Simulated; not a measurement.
# Monolayer AlCl3 (MX3 type, a generated structure): relaxation and tunnelling images

Computed with an electronic-structure code (DFT PBE+D3(BJ), scalar-relativistic, plane waves, PAW, unless a step's input says otherwise).

## Step 1: The system as given

It takes space group P-31m (No. 162, trigonal). Conventional cell: a = 5.496 Å, b = 5.496 Å, c = 22.568 Å, α = 90.00°, β = 90.00°, γ = 120.00°. Al (site symmetry 32) is surrounded by 6 Cl at 2.18 Å. Cl (site symmetry m) has 2 Al at 2.18 Å as nearest neighbours.

Structure file:

```xyz
8
Lattice="5.4965 0.0000 0.0000 -2.7482 4.7601 0.0000 0.0000 0.0000 22.5680" Properties=species:S:1:pos:R:3 pbc="T T T"
Al    0.0000    3.1734   11.2840
Al    2.7482    1.5867   11.2840
Cl    1.9787    0.0000   12.5680
Cl   -0.9894    1.7136   12.5680
Cl    1.7589    3.0465   12.5680
Cl    3.5178    0.0000   10.0000
Cl   -1.7589    3.0465   10.0000
Cl    0.9894    1.7136   10.0000
```

Free-standing sheet.

## Step 2: Relaxing the sheet and its cell in the plane

File input.yaml:

```yaml
crystal:
  lattice:
    - [5.496491, 0.0, 0.0]
    - [-2.7482455, 4.76010084, 0.0]
    - [0.0, 0.0, 22.5679961862]
  atoms:
    - { symbol: Al, position: [0.33333333, 0.66666667, 0.5] }
    - { symbol: Al, position: [0.66666667, 0.33333333, 0.5] }
    - { symbol: Cl, position: [0.36, 0.0, 0.5568946433] }
    - { symbol: Cl, position: [0.0, 0.36, 0.5568946433] }
    - { symbol: Cl, position: [0.64, 0.64, 0.5568946433] }
    - { symbol: Cl, position: [0.64, 0.0, 0.4431053567] }
    - { symbol: Cl, position: [0.0, 0.64, 0.4431053567] }
    - { symbol: Cl, position: [0.36, 0.36, 0.4431053567] }
basis:
  ecutwfc: 420
  fft_grid_basis: typed
kpoints:
  mp_grid: { grid: [9, 9, 1] }
hamiltonian:
  xc: pbe
  dispersion: d3bj
scf:
  occupations: { method: gaussian, width: 0.05 }
output:
  forces: true
  eigenvalues: true
  stress: true
efield:
  axis: 3
  dipole_correction: true
  ramp_width: 0.04
relax:
  adjacent_minimum: "off"
  f_tol: 0.02
  max_steps: 60
  cell: { fix: [c, alpha, beta], stress_tol: 0.05 }
```

On the command line:

```console
$ dft run input.yaml --threads 1 --pin off --max-ram 2211MiB --backend cpu --events-out ev --progress --plain --runs-dir out
```

**Question.** How long does this run take on 1 thread of Arm Neoverse V2, shared host, and how much memory does it need?

About 2.1 min, with a peak of 0.69 GiB.
